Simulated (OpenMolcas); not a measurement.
# GaNH2ClF (SMILES [NH2][Ga]([F])[Cl]), step by step, part 2 of 3

OpenMolcas 26.06.

### 5 An energy scan at SC-NEVPT2(2,2)/ANO-RCC-VDZP (DKH2, RICD fitting, pt2 variant SC-NEVPT2) (run 4)

step4.inp

```
>>> EXPORT MOLCAS_PRINT=2
>>> COPY $CurrDir/step2.RasOrb $Project.RasOrb
>>> ForEach K in (1, 2, 3, 4, 5, 6, 7, 8, 9)

&GATEWAY
 Coord = $CurrDir/point$K.xyz
 Basis = ANO-RCC-VDZP
 Group = NoSym
 RICD

&SEWARD

&RASSCF
 FileOrb = $Project.RasOrb
 Spin = 1
 Nactel = 2 0 0
 Inactive = 32
 Ras2 = 2
 OrbListing = Nothing
 OrbAppear = Compact

&CASPT2
 SC-NEVPT2
 Frozen = 16
>>> EndDo
```

Command:

```
$ export MOLCAS_MEM=1860
$ pymolcas step4.inp > step4.log
```

Standard output:

```text
--- Start Module: gateway ---

                                              &GATEWAY

                       available to each process: 1.9 GB of memory, 1 thread

++    Symmetry information:
      ---------------------

                    Character Table for C1

                             E
                    a        1  x, y, xy, Rz, z, xz, Ry, yz, Rx, I
--

++    Basis set information:
      ----------------------

      Basis set label: N.ANO-RCC...3S2P1D.

      Electronic valence basis set:
      ------------------
      Associated Effective Charge   7.000000 au
      Associated Actual Charge      7.000000 au
      Nuclear Model: Point charge

      Shell  nPrim  nBasis  Cartesian Spherical Contaminant
         s      14       3        X
         p       9       2        X
         d       4       1                 X

      Basis set label: GA.ANO-RCC...5S4P2D.

      Electronic valence basis set:
      ------------------
      Associated Effective Charge  31.000000 au
      Associated Actual Charge     31.000000 au
      Nuclear Model: Point charge

      Shell  nPrim  nBasis  Cartesian Spherical Contaminant
         s      20       5        X
         p      17       4        X
         d      11       2                 X

      Basis set label: F.ANO-RCC...3S2P1D.

      Electronic valence basis set:
      ------------------
      Associated Effective Charge   9.000000 au
      Associated Actual Charge      9.000000 au
      Nuclear Model: Point charge

      Shell  nPrim  nBasis  Cartesian Spherical Contaminant
         s      14       3        X
         p       9       2        X
         d       4       1                 X

      Basis set label: CL.ANO-RCC...4S3P1D.

      Electronic valence basis set:
      ------------------
      Associated Effective Charge  17.000000 au
      Associated Actual Charge     17.000000 au
      Nuclear Model: Point charge

      Shell  nPrim  nBasis  Cartesian Spherical Contaminant
         s      17       4        X
         p      12       3        X
         d       5       1                 X

      Basis set label: H.ANO-RCC...2S1P.

      Electronic valence basis set:
      ------------------
      Associated Effective Charge   1.000000 au
      Associated Actual Charge      1.000000 au
      Nuclear Model: Point charge

      Shell  nPrim  nBasis  Cartesian Spherical Contaminant
         s       8       2        X
         p       4       1        X
--

++    Molecular structure info:
      -------------------------

                    ************************************************
                    **** Cartesian Coordinates / bohr, angstrom ****
                    ************************************************

     Center  Label                x              y              z                     x              y              z
        1      N1              -0.113059       1.844358       0.101473             -0.059828       0.975992       0.053697
        2      GA2              0.692721      -1.439986       0.212589              0.366572      -0.762008       0.112497
        3      F3               2.965547      -2.307923       1.907301              1.569300      -1.221300       1.009300
        4      CL4             -1.146172      -4.270040      -1.935274             -0.606528      -2.259608      -1.024103
        5      H5               0.633950       3.100081       1.316000              0.335472       1.640492       0.696397
        6      H6              -1.691358       2.470991      -0.748337             -0.895028       1.307592      -0.396003

                    ***************************************
                    *    InterNuclear Distances / bohr    *
                    ***************************************

               1 N1            2 GA2           3 F3            4 CL4           5 H5            6 H6
    1 N1       0.000000
    2 GA2      3.383569        0.000000
    3 F3       5.475423        2.964979        0.000000
    4 CL4      6.526984        4.000506        5.959993        0.000000
    5 H5       1.899984        4.672599        5.918824        8.249745        0.000000
    6 H6       1.898914        4.680059        7.181726        6.866407        3.172428        0.000000

                    *******************************************
                    *    InterNuclear Distances / angstrom    *
                    *******************************************

               1 N1            2 GA2           3 F3            4 CL4           5 H5            6 H6
    1 N1       0.000000
    2 GA2      1.790508        0.000000
    3 F3       2.897469        1.568999        0.000000
    4 CL4      3.453931        2.116976        3.153893        0.000000
    5 H5       1.005428        2.472633        3.132107        4.365577        0.000000
    6 H6       1.004862        2.476580        3.800406        3.633546        1.678776        0.000000

                    **************************************
                    *    Valence Bond Angles / degree    *
                    **************************************
                          Atom centers                 Phi
                      5 H5       1 N1       6 H6       113.25
--

            Nuclear Potential Energy            373.62869502 au

--- Stop Module: gateway /rc=_RC_ALL_IS_WELL_ ---
--- Module gateway spent 2 seconds ---

--- Start Module: seward ---

                                              &SEWARD

                       available to each process: 1.9 GB of memory, 1 thread

[... 123 lines left out ...]
                                         RASSCF iterations: Energy and convergence statistics
[... 23 lines left out ...]
      conf/sym  11     Coeff  Weight
[... 24 lines left out ...]
      Final state energy(ies):
[... 98 lines left out ...]
      Spin density orbitals for root   1 are written to the SPDORB.1 file
[... 93 lines left out ...]
      Reference energy:       -2558.4134741058
[... 16 lines left out ...]
      Total energy:           -2559.1736544118
[... 299 lines left out ...]
      Convergence after 16 iterations
[... 16 lines left out ...]
      Natural orbitals and occupation numbers for root  1
[... 23 lines left out ...]
::    RASSCF root number  1 Total energy:  -2558.43578726
[... 107 lines left out ...]
 ###    WARNING: User changed nr of frozen orbitals.                         ###
[... 84 lines left out ...]
      Total energy:           -2559.1990286085
[... 15 lines left out ...]
      Reference weight:           0.82488
[... 305 lines left out ...]
      Note: transformation to natural orbitals
[... 12 lines left out ...]
      *                                                    Final results                                                     *
[... 20 lines left out ...]
      Von Neumann Entropy (Root   1) =  0.10917
[... 153 lines left out ...]
      Imaginary shift                            0.00
[... 40 lines left out ...]
      Reference weight:           0.82214
[... 27 lines left out ...]
::    SC-NEVPT2 Root  1     Total energy:  -2559.19094238
[... 294 lines left out ...]
      printout of CI-coefficients larger than  0.05 for root  1
[... 12 lines left out ...]
++    Final optimization conditions:
[... 46 lines left out ...]
      Dipole Moment (debye):
[... 142 lines left out ...]
 Compute H0 matrices for state    1
[... 29 lines left out ...]
  FINAL SC-NEVPT2 RESULT:
[... 224 lines left out ...]
      Nuclear repulsion energy =  329.58743980
[... 91 lines left out ...]
      energy=   -2558.346355
[... 15 lines left out ...]
      RASSCF energy for state  1                  -2558.34635470
[... 108 lines left out ...]
      Natural orbitals for root   1 are written to the RASORB.1 file
[... 92 lines left out ...]
  FINAL PC-NEVPT2 RESULT:
[... 15 lines left out ...]
      Reference energy:       -2558.3463547086
[... 291 lines left out ...]
                                         RASSCF iterations: Energy and convergence statistics
[... 23 lines left out ...]
      conf/sym  11     Coeff  Weight
[... 24 lines left out ...]
      Final state energy(ies):
[... 99 lines left out ...]
      Spin density orbitals for root   1 are written to the SPDORB.1 file
[... 93 lines left out ...]
      Reference energy:       -2558.3057660246
[... 16 lines left out ...]
      Total energy:           -2559.0486907227
[... 299 lines left out ...]
      Convergence after 14 iterations
[... 16 lines left out ...]
      Natural orbitals and occupation numbers for root  1
[... 23 lines left out ...]
::    RASSCF root number  1 Total energy:  -2558.28551512
[... 109 lines left out ...]
 ###    WARNING: User changed nr of frozen orbitals.                         ###
[... 84 lines left out ...]
      Total energy:           -2559.0109761880
[... 15 lines left out ...]
      Reference weight:           0.82829
[... 305 lines left out ...]
      Note: transformation to natural orbitals
[... 12 lines left out ...]
      *                                                    Final results                                                     *
[... 20 lines left out ...]
      Von Neumann Entropy (Root   1) =  0.98454
[... 154 lines left out ...]
      Imaginary shift                            0.00
[... 40 lines left out ...]
      Reference weight:           0.82989
[... 27 lines left out ...]
::    SC-NEVPT2 Root  1     Total energy:  -2558.99886654
[... 294 lines left out ...]
      printout of CI-coefficients larger than  0.05 for root  1
[... 12 lines left out ...]
++    Final optimization conditions:
[... 46 lines left out ...]
      Dipole Moment (debye):
[... 26 lines left out ...]
      Total       -0.7140   0.6040  -0.0001  -0.3431   0.2310   0.2222
--

      Natural Bond Order analysis for root number:  1

++    Natural Bond Order analysis
      ---------------------------
      Based on LoProp computed density
      -------------------------------------------------------------------------------------
      Atom A       Atom B       Bond Order
      -------------------------------------------------------------------------------------
      NBO located      0.997 non-bonded electrons on atom N1
      NBO located      1.014 non-bonded electrons on atom GA2
      NBO located      0.995 non-bonded electrons on atom GA2
      NBO located      0.995 non-bonded electrons on atom GA2
      NBO located      0.998 non-bonded electrons on atom GA2
      NBO located      0.998 non-bonded electrons on atom GA2
      NBO located      0.999 non-bonded electrons on atom GA2
      NBO located      0.999 non-bonded electrons on atom GA2
      NBO located      0.999 non-bonded electrons on atom GA2
      NBO located      1.000 non-bonded electrons on atom GA2
      NBO located      1.000 non-bonded electrons on atom GA2
      NBO located      1.000 non-bonded electrons on atom GA2
      NBO located      1.000 non-bonded electrons on atom GA2
      NBO located      1.000 non-bonded electrons on atom GA2
      NBO located      1.000 non-bonded electrons on atom GA2
      NBO located      1.000 non-bonded electrons on atom F3
      NBO located      1.000 non-bonded electrons on atom F3
      NBO located      1.011 non-bonded electrons on atom CL4
      NBO located      1.000 non-bonded electrons on atom CL4
      NBO located      1.000 non-bonded electrons on atom CL4
      NBO located      1.000 non-bonded electrons on atom CL4
      NBO located      1.000 non-bonded electrons on atom CL4
      NBO located      1.000 non-bonded electrons on atom CL4
      The remaining   11.089 electrons are to be considered as diffuse
--

--

      Average orbitals are written to the RASORB file
      Natural orbitals for root   1 are written to the RASORB.1 file
      Spin density orbitals for root   1 are written to the SPDORB.1 file

--- Stop Module: rasscf /rc=_RC_ALL_IS_WELL_ ---
--- Module rasscf spent 4 seconds ---

--- Start Module: caspt2 ---

                                              &CASPT2

                       available to each process: 1.9 GB of memory, 1 thread

 ###############################################################################
 ###    WARNING: User changed nr of frozen orbitals.                         ###
 ###############################################################################

++    Wave function specifications:
      -----------------------------

      Number of closed shell electrons          32
      Number of electrons in active shells       2
      Max number of holes in RAS1 space          0
      Max number of electrons in RAS3 space      0
      Number of inactive orbitals               16
      Number of active orbitals                  2
      Number of secondary orbitals              49
      Spin quantum number                      0.0
      State symmetry                             1
      Number of CSFs                             3
      Number of CASSCF root(s) available         1
      NEVPT2 state passed to geometry opt.       1
      A file JOBMIX will be created
      This is a CASSCF or RASSCF reference function
--

++    Orbital specifications:
      -----------------------

      Symmetry species                           1
                                                 a
      Frozen orbitals                           16
      Inactive orbitals                         16
      Active orbitals                            2
      Secondary orbitals                        49
      Deleted orbitals                           0
      Number of basis functions                 83
--

++    NEVPT2 specifications:
      ----------------------

      Type of calculation                        SS-NEVPT2
      Internal contraction for energies          partially and strongly contracted
                                                 (PC-NEVPT2 and SC-NEVPT2)
      Denominator threshold for SC-NEVPT2        1.00E-09
      Fock operator                              state-specific
      0th-order Hamiltonian                      DYALL
      IPEA shift                                 0.00
      Real shift                                 0.00
      Imaginary shift                            0.00
      The input orbitals will be transformed to quasi-canonical
--

--------------------------------------------------------------------------------
 Estimated memory requirements:
  POLY3 :                   250070
  RHS:                      601156
  SIGMA :                   583200
  PRPCTL:                        0
 Available workspace:    232487062

++ NEVPT2 computation for group   1

********************************************************************************
 Multi-State initialization phase begins for group   1
--------------------------------------------------------------------------------
********************************************************************************
 Compute H0 matrices for state    1
--------------------------------------------------------------------------------
--------------------------------------------------------------------------------
 H0 matrices have been computed.

********************************************************************************
  NEVPT2 EQUATION SOLUTION
--------------------------------------------------------------------------------

  Total nr of NEVPT2 parameters:
   Before reduction:      421811
   After  reduction:      414267

 Variance of |WF0>:       3.3220441844
-----------------------------------------------------------------------------------------------------------------------------

  FINAL PC-NEVPT2 RESULT:

      Reference energy:       -2558.2785198983
      E2 (Non-variational):      -0.7181102715
      E2 (Variational):          -0.7181102715
      Total energy:           -2558.9966301698
      Residual norm:              0.0000000000
      Reference weight:           0.83018

      Contributions to the PC-NEVPT2 correlation energy
      Active & Virtual Only:         -0.0000037204
      One Inactive Excited:          -0.0637063264
      Two Inactive Excited:          -0.6544002247

  FINAL SC-NEVPT2 RESULT:

      Reference energy:       -2558.2785198983
      E2 (Non-variational):      -0.7181081962
      E2 (Variational):          -0.7181081962
      Total energy:           -2558.9966280945
      Residual norm:              0.0000000000
      Reference weight:           0.83018

      Contributions to the SC-NEVPT2 correlation energy
      Active & Virtual only:         -0.0000037499
      One Inactive Excited:          -0.0637042290
      Two Inactive Excited:          -0.6544002173

   (Skip denominator check etc. with SC-NEVPT2 wavefunction)

   (Skipping property calculation,
    use PROP keyword to activate)
--

  Total SC-NEVPT2 energies:
::    SC-NEVPT2 Root  1     Total energy:  -2558.99662809

  A NEW JOBIPH FILE NAMED 'JOBMIX' IS PREPARED.
********************************************************************************
--- Stop Module: caspt2 /rc=_RC_ALL_IS_WELL_ ---

>>> END FOREACH

.##################.
.# Happy landing! #.
.##################.

    Timing: Wall=67.40 User=60.50 System=6.66
```

Run time: 68 s. Hardware: 1 thread of Intel Xeon 6975P-C (Granite Rapids), shared host; peak memory 0.24 GiB.

The scan, from its lowest point:

| F3–Ga2 (Å) | energy (kJ/mol) |
| --- | --- |
| 1.569 | 66.2 |
| 1.743 | 0.0 |
| 1.918 | 20.8 |
| 2.179 | 108.0 |
| 2.528 | 242.0 |
| 2.964 | 394.3 |
| 3.486 | 493.7 |
| 4.184 | 525.1 |
| 5.230 | 531.0 |

[end of part 2 of 3]
